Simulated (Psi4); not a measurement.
# SnH3OF (SMILES [OH][SnH2][F]): wB97M-V/def2-TZVPD (density fitting, core potential, sweep point 3), part 2 of 2

Psi4 1.11. The steps go on from the part before.

### Step 3. The doublet anion at the same level

job.py reads:

```python
import psi4

psi4.set_memory(1600000000)
psi4.set_num_threads(1)
psi4.core.set_output_file('run.log', False)

m = psi4.geometry("""
-1 2
O     -2.67282863    -0.62927880    -0.80313360
Sn     0.57126421     0.48358092     0.53611530
F      2.66281308    -2.48517883     0.57088626
H     -2.58627917    -1.29578520    -2.48820239
H      2.07132881     2.48895828    -1.47795480
H      0.03307021     1.31657219     3.57517286
units au
symmetry c1
""")

psi4.set_options({
    'reference': 'uks',
    'puream': True,
    'scf_type': 'df',
    'dft_radial_points': 35,
    'dft_spherical_points': 110,
    'maxiter': 150,
})

e_tot = psi4.energy('wb97m-v/def2-TZVPD')
print(f'wb97m-v/def2-TZVPD energy: {e_tot:.10f} Eh')
for k, v in sorted(psi4.core.scalar_variables().items()):
    print(f'{k:45s} {v:18.10f}')
```

Command:

```console
python job.py
```

run.log:

```text
=> Loading Basis Set <=

    Name: DEF2-TZVPD
    Role: ORBITAL
    Keyword: BASIS

    !!!  WARNING: ECP capability is in beta. Please check occupations closely.  !!!

         ---------------------------------------------------------
                                   SCF
                              UKS Reference
                        1 Threads,   1525 MiB Core
         ---------------------------------------------------------

  ==> Geometry <==

    Molecular point group: c1
    Full point group: C1

    Geometry (in Bohr), charge = -1, multiplicity = 2:

       Center              X                  Y                   Z               Mass
    ------------   -----------------  -----------------  -----------------  -----------------
         O           -3.153123711417    -0.649745692347    -1.195025880991    15.994914619570
         SN           0.090969128583     0.463114027653     0.144223019009   119.902201630000
         F            2.182517998583    -2.505645722347     0.178993979009    18.998403162730
         H           -3.066574251417    -1.316252092347    -2.880094670991     1.007825032230
         H            1.591033728583     2.468491387653    -1.869847080991     1.007825032230
         H           -0.447224871417     1.296105297653     3.183280579009     1.007825032230

  Running in c1 symmetry.

  Rotational constants: A =      0.35940  B =      0.18687  C =      0.13243 [cm^-1]
  Rotational constants: A =  10774.39356  B =   5602.13539  C =   3970.25676 [MHz]
  Nuclear repulsion =  145.590402903638193

  Charge       = -1
  Multiplicity = 2
  Electrons    = 43
  Nalpha       = 22
  Nbeta        = 21

  ==> Algorithm <==

  SCF Algorithm Type is DF.
  DIIS enabled.
  MOM disabled.
  Fractional occupation disabled.
  Guess Type is SAD.
  Energy threshold   = 1.00e-06
  Density threshold  = 1.00e-06
  Integral threshold = 1.00e-12

  ==> Primary Basis <==

  Basis Set: DEF2-TZVPD
    Blend: DEF2-TZVPD
    Number of shells: 61
    Number of basis functions: 163
    Number of Cartesian functions: 185
    Spherical Harmonics?: true
    Max angular momentum: 3

  Core potential: DEF2-TZVPD
    Number of shells: 4
    Number of ECP primitives: 18
    Number of ECP core electrons: 28
    Max angular momentum: 3

  ==> DFT Potential <==

   => LibXC <=

    Version 7.1.2

   => Composite Functional: WB97M-V <=

    wB97M-V Hyb-GGA Exchange-Correlation Functional

    Deriv               =              1
    GGA                 =           TRUE
    Meta                =           TRUE

    Exchange Hybrid     =           TRUE
    MP2 Hybrid          =          FALSE

   => Exchange-Correlation Functionals <=

    1.0000   wB97M-V exchange-correlation functional

   => Exact (HF) Exchange <=

    0.8500            HF,LR [omega = 0.3000]
    0.1500               HF

   => LibXC Density Thresholds  <==

    XC_HYB_MGGA_XC_WB97M_V:  1.00E-13

   => VV10 Non-Local Parameters <=

    VV10 B              =     6.0000E+00
    VV10 C              =     1.0000E-02

   => Molecular Quadrature <=

    Radial Scheme          =       TREUTLER
    Pruning Scheme         =           NONE
    Nuclear Scheme         =       TREUTLER

    Blocking Scheme        =         OCTREE
    BS radius alpha        =              1
    Pruning alpha          =              1
    Radial Points          =             35
    Spherical Points       =            110
    Total Points           =          22745
    Total Blocks           =            227
    Max Points             =            253
    Max Functions          =            161
    Weights Tolerance      =       1.00E-15

   => Loading Basis Set <=

    Name: (DEF2-TZVPD AUX)
    Role: JKFIT
    Keyword: DF_BASIS_SCF

  ==> Integral Setup <==

  DFHelper Memory: AOs need 0.258 GiB; user supplied 0.896 GiB.
  SCF_SUBTYPE=INCORE selected. In-core MEM_DF algorithm will be used.
  Using in-core AOs.

  ==> MemDFJK: Density-Fitted J/K Matrices <==

    J tasked:                   Yes
    K tasked:                   Yes
    wK tasked:                  Yes
    Omega:                3.000E-01
    Memory [MiB]:               917
    Algorithm:                 Core
    Schwarz Cutoff:           1E-12
    Mask sparsity (%):       1.3625
    Fitting Condition:        1E-10

   => Auxiliary Basis Set <=

  Basis Set: (DEF2-TZVPD AUX)
    Blend: DEF2-UNIVERSAL-JKFIT
    Number of shells: 114
    Number of basis functions: 426
    Number of Cartesian functions: 555
    Spherical Harmonics?: true
    Max angular momentum: 5

  Cached 100.0% of DFT collocation blocks in 0.222 [GiB].

  Minimum eigenvalue in the overlap matrix is 3.5360492026E-04.
  Reciprocal condition number of the overlap matrix is 4.5390674886E-05.
    Using symmetric orthogonalization.

  ==> Pre-Iterations <==

  SCF Guess: Superposition of Atomic Densities via on-the-fly atomic UHF (no occupation information).

   -------------------------
    Irrep   Nso     Nmo
   -------------------------
     A        163     163
   -------------------------
    Total     163     163
   -------------------------

  ==> Iterations <==

                           Total Energy        Delta E     RMS |[F,P]|

   @DF-UKS iter SAD:  -389.19739753699088   -3.89197e+02   0.00000e+00
   @DF-UKS iter   1:  -390.66625374074550   -1.46886e+00   6.60828e-03 DIIS/ADIIS
   @DF-UKS iter   2:  -390.21627375735989    4.49980e-01   9.66165e-03 DIIS/ADIIS
   @DF-UKS iter   3:  -391.13999003029079   -9.23716e-01   1.14147e-03 DIIS/ADIIS
   @DF-UKS iter   4:  -391.15156384966366   -1.15738e-02   5.19677e-04 DIIS/ADIIS
   @DF-UKS iter   5:  -391.15457911136025   -3.01526e-03   1.74949e-04 DIIS/ADIIS
   @DF-UKS iter   6:  -391.15526536245187   -6.86251e-04   8.86746e-05 DIIS
   @DF-UKS iter   7:  -391.15589907686018   -6.33714e-04   4.47722e-05 DIIS
   @DF-UKS iter   8:  -391.15638734991052   -4.88273e-04   3.09318e-05 DIIS
   @DF-UKS iter   9:  -391.15677898846621   -3.91639e-04   2.15607e-05 DIIS
   @DF-UKS iter  10:  -391.15704940820842   -2.70420e-04   1.71431e-05 DIIS
   @DF-UKS iter  11:  -391.15723896725427   -1.89559e-04   1.25027e-05 DIIS
   @DF-UKS iter  12:  -391.15734972454237   -1.10757e-04   9.90848e-06 DIIS
   @DF-UKS iter  13:  -391.15742655721823   -7.68327e-05   7.72875e-06 DIIS
   @DF-UKS iter  14:  -391.15747767569826   -5.11185e-05   5.76588e-06 DIIS
   @DF-UKS iter  15:  -391.15751458901440   -3.69133e-05   3.88771e-06 DIIS
   @DF-UKS iter  16:  -391.15752614308542   -1.15541e-05   2.93173e-06 DIIS
   @DF-UKS iter  17:  -391.15752972133498   -3.57825e-06   1.95929e-06 DIIS
   @DF-UKS iter  18:  -391.15753159030305   -1.86897e-06   1.50586e-06 DIIS
   @DF-UKS iter  19:  -391.15753314430958   -1.55401e-06   1.27250e-06 DIIS
   @DF-UKS iter  20:  -391.15753410994876   -9.65639e-07   9.78123e-07 DIIS
  Energy and wave function converged.

  ==> Post-Iterations <==

   Electrons on quadrature grid:
      Nalpha   =   22.0000589143 ; deviation = 5.891e-05
      Nbeta    =   21.0005859343 ; deviation = 5.859e-04
      Ntotal   =   43.0006448487 ; deviation = 6.448e-04

   @Spin Contamination Metric:   8.166437912E-04
   @S^2 Expected:                7.500000000E-01
   @S^2 Observed:                7.508166438E-01
   @S   Expected:                5.000000000E-01
   @S   Observed:                5.000000000E-01

    Orbital Energies [Eh]
    ---------------------

    Alpha Occupied:

       1A    -24.688671     2A    -19.140062     3A     -5.105016
       4A     -3.437847     5A     -3.434640     6A     -3.434348
       7A     -1.110536     8A     -1.011508     9A     -0.996502
      10A     -0.992896    11A     -0.992433    12A     -0.983061
      13A     -0.898441    14A     -0.485729    15A     -0.390366
      16A     -0.347721    17A     -0.346649    18A     -0.327974
      19A     -0.283173    20A     -0.259818    21A     -0.234490
      22A      0.031823

    Alpha Virtual:

      23A      0.158082    24A      0.168568    25A      0.189959
      26A      0.205287    27A      0.213652    28A      0.217101
      29A      0.219319    30A      0.238638    31A      0.249782
      32A      0.268200    33A      0.273752    34A      0.286445
      35A      0.289928    36A      0.319550    37A      0.326621
      38A      0.336345    39A      0.340373    40A      0.352723
      41A      0.362030    42A      0.399177    43A      0.412151
      44A      0.421289    45A      0.431030    46A      0.446486
      47A      0.459976    48A      0.474443    49A      0.486277
      50A      0.500022    51A      0.507508    52A      0.522611
      53A      0.559810    54A      0.572563    55A      0.580990
      56A      0.596293    57A      0.616030    58A      0.634322
      59A      0.656273    60A      0.700240    61A      0.732226
      62A      0.751105    63A      0.757165    64A      0.777466
      65A      0.831307    66A      0.844154    67A      0.847892
      68A      0.881684    69A      0.894377    70A      0.904009
      71A      0.967875    72A      0.979012    73A      1.007927
      74A      1.028936    75A      1.047323    76A      1.083682
      77A      1.105923    78A      1.140321    79A      1.197472
      80A      1.218360    81A      1.225110    82A      1.234904
      83A      1.260498    84A      1.293558    85A      1.316426
      86A      1.352525    87A      1.365934    88A      1.382657
      89A      1.432331    90A      1.471625    91A      1.477514
      92A      1.532326    93A      1.550464    94A      1.724478
      95A      1.872756    96A      1.919106    97A      1.951720
      98A      1.988475    99A      2.012942   100A      2.050516
     101A      2.087320   102A      2.142963   103A      2.314169
     104A      2.385265   105A      2.435901   106A      2.501905
     107A      2.534339   108A      2.548696   109A      2.551494
     110A      2.582811   111A      2.601628   112A      2.676920
     113A      2.698340   114A      2.726653   115A      2.745924
     116A      2.771337   117A      2.791288   118A      2.823003
     119A      2.874854   120A      2.983481   121A      3.017953
     122A      3.079520   123A      3.138272   124A      3.165340
     125A      3.322749   126A      3.634257   127A      3.730079
     128A      3.756447   129A      4.024441   130A      4.137705
     131A      4.222235   132A      4.478848   133A      5.437220
     134A      5.469068   135A      5.534280   136A      5.600192
     137A      5.735291   138A      5.758209   139A      6.528990
     140A      6.767059   141A      6.798328   142A      6.816945
     143A      7.069263   144A      7.187397   145A      7.200391
     146A      7.202486   147A      7.209697   148A      7.245685
     149A      7.260877   150A      7.333016   151A      7.342016
     152A      8.798237   153A      8.798833   154A      8.855223
     155A      8.870289   156A      9.077758   157A     37.166754
     158A     37.458651   159A     37.492002   160A     37.498774
     161A     44.333085   162A     57.770321   163A    113.958195

    Beta Occupied:

       1A    -24.687937     2A    -19.136919     3A     -5.104491
       4A     -3.437475     5A     -3.434148     6A     -3.433744
       7A     -1.109173     8A     -1.009596     9A     -0.995690
      10A     -0.992003    11A     -0.991629    12A     -0.982177
      13A     -0.892333    14A     -0.481391    15A     -0.386987
      16A     -0.345961    17A     -0.343667    18A     -0.325932
      19A     -0.279353    20A     -0.252808    21A     -0.230589

    Beta Virtual:

      22A      0.156032    23A      0.166942    24A      0.177489
      25A      0.196351    26A      0.203719    27A      0.224633
      28A      0.228538    29A      0.243582    30A      0.247191
      31A      0.268849    32A      0.284327    33A      0.297924
      34A      0.304060    35A      0.314934    36A      0.334151
      37A      0.336169    38A      0.347948    39A      0.351519
      40A      0.368402    41A      0.377045    42A      0.407372
      43A      0.420715    44A      0.428180    45A      0.450215
      46A      0.460558    47A      0.476829    48A      0.487188
      49A      0.502173    50A      0.515539    51A      0.527866
      52A      0.538735    53A      0.574485    54A      0.588700
      55A      0.590253    56A      0.606035    57A      0.625872
      58A      0.643085    59A      0.663949    60A      0.713681
      61A      0.745024    62A      0.759357    63A      0.765378
      64A      0.794978    65A      0.838261    66A      0.852651
      67A      0.864642    68A      0.887319    69A      0.903439
      70A      0.911620    71A      0.983600    72A      0.987367
      73A      1.012842    74A      1.038057    75A      1.060689
      76A      1.089969    77A      1.120272    78A      1.155848
      79A      1.203020    80A      1.222255    81A      1.231072
      82A      1.242983    83A      1.266958    84A      1.300527
      85A      1.322363    86A      1.357759    87A      1.370395
      88A      1.386980    89A      1.441344    90A      1.473428
      91A      1.479756    92A      1.537990    93A      1.557166
      94A      1.728166    95A      1.877453    96A      1.924406
      97A      1.956891    98A      1.993127    99A      2.017097
     100A      2.056389   101A      2.093188   102A      2.146403
     103A      2.319250   104A      2.388895   105A      2.439456
     106A      2.505593   107A      2.537772   108A      2.549982
     109A      2.553303   110A      2.584678   111A      2.603467
     112A      2.679499   113A      2.700857   114A      2.729994
     115A      2.747980   116A      2.778787   117A      2.793913
     118A      2.825154   119A      2.879728   120A      2.985934
     121A      3.026290   122A      3.084903   123A      3.146544
     124A      3.172061   125A      3.330315   126A      3.641488
     127A      3.731911   128A      3.759139   129A      4.027358
     130A      4.142152   131A      4.225937   132A      4.481747
     133A      5.439368   134A      5.472191   135A      5.535285
     136A      5.602153   137A      5.737636   138A      5.760273
     139A      6.538998   140A      6.775119   141A      6.807602
     142A      6.819732   143A      7.072826   144A      7.188420
     145A      7.201246   146A      7.203269   147A      7.210875
     148A      7.246131   149A      7.262098   150A      7.341416
     151A      7.343269   152A      8.800302   153A      8.800552
     154A      8.856320   155A      8.872771   156A      9.079380
     157A     37.167318   158A     37.459088   159A     37.492353
     160A     37.499015   161A     44.337068   162A     57.771200
     163A    113.958305

    Final Occupation by Irrep:
              A
    DOCC [    21 ]
    SOCC [     1 ]
    NA   [    22 ]
    NB   [    21 ]

  @DF-UKS Final Energy:  -391.15753410994876

   => Energetics <=

    Nuclear Repulsion Energy =            145.5904029036381928
    One-Electron Energy =                -919.1746312024187091
    Two-Electron Energy =                 409.5096245921649256
    DFT Exchange-Correlation Energy =     -27.2500232060039949
    Empirical Dispersion Energy =           0.0000000000000000
    VV10 Nonlocal Energy =                  0.1670928026708772
    Total Energy =                       -391.1575341099487559

  UHF NO Occupations:
  HONO-2 :   20  A 1.9999448
  HONO-1 :   21  A 1.9997407
  HONO-0 :   22  A 1.0000000
  LUNO+0 :   23  A 0.0002593
  LUNO+1 :   24  A 0.0000552
  LUNO+2 :   25  A 0.0000343
  LUNO+3 :   26  A 0.0000220

Computation Completed

Properties will be evaluated at   0.000000,   0.000000,   0.000000 [a0]

Properties computed using the SCF density matrix

 Multipole Moments:

 ------------------------------------------------------------------------------------
     Multipole            Electronic (a.u.)      Nuclear  (a.u.)        Total (a.u.)
 ------------------------------------------------------------------------------------

 L = 1.  Multiply by 2.5417464519 to convert [e a0] to [Debye]
 Dipole X            :          7.2685623           -5.5037723            1.7647900
 Dipole Y            :         16.4074742          -15.1119238            1.2955503
 Dipole Z            :          7.8182545           -6.3430160            1.4752385
 Magnitude           :                                                    2.6399362

 ------------------------------------------------------------------------------------

	total time  =        108 seconds =       1.80 minutes
```

The script printed:

```text
wb97m-v/def2-TZVPD energy: -391.1575341099 Eh
CURRENT ENERGY                                   -391.1575341099
CURRENT REFERENCE ENERGY                         -391.1575341099
DD SOLVATION ENERGY                                 0.0000000000
DFT FUNCTIONAL TOTAL ENERGY                      -391.1575341099
DFT TOTAL ENERGY                                 -391.1575341099
DFT VV10 ENERGY                                     0.1670928027
DFT XC ENERGY                                     -27.2500232060
GRID ELECTRONS ALPHA                               22.0000589143
GRID ELECTRONS BETA                                21.0005859343
GRID ELECTRONS TOTAL                               43.0006448487
NUCLEAR REPULSION ENERGY                          145.5904029036
ONE-ELECTRON ENERGY                              -919.1746312024
PCM POLARIZATION ENERGY                             0.0000000000
PE ENERGY                                           0.0000000000
SCF ITERATION ENERGY                             -391.1575341099
SCF ITERATIONS                                     20.0000000000
SCF TOTAL ENERGY                                 -391.1575341099
TWO-ELECTRON ENERGY                               409.5096245922
XC GRID RADIAL POINTS                              35.0000000000
XC GRID SPHERICAL POINTS                          110.0000000000
XC GRID TOTAL POINTS                            22745.0000000000
```

It took 1.8 min on 1 thread of Intel Xeon Platinum 8488C (Sapphire Rapids), shared host; peak memory 0.71 GiB.

### Step 4. Results

The summary covers parts 1 to 2.

Level: wB97M-V/def2-TZVPD (density fitting, core potential, sweep point 3).

| quantity | value |
| --- | --- |
| singlet SnH3OF: total energy | -391.18937 Eh |
| singlet SnH3OF: dipole moment | 2.43 D |
| singlet SnH3OF: HOMO energy | -11.43 eV |
| singlet SnH3OF: LUMO energy | 0.54 eV |
| singlet SnH3OF: HOMO–LUMO gap | 11.97 eV |
| doublet anion: total energy | -391.15753 Eh |
| doublet anion: HOMO energy (highest over α and β) | 0.87 eV |
| doublet anion: LUMO energy (lowest over α and β) | 4.25 eV |
| doublet anion: ⟨S²⟩ | 0.751 |
| vertical electron affinity (to the doublet anion) | -0.866 eV |

What this shows: The anion lies 0.87 eV (20.0 kcal/mol) above the neutral: the electron isn't bound at this level, and such a value depends on the basis. The HOMO (doublet anion) lies at positive energy, 0.87 eV; only total energies tell whether the electron is bound.
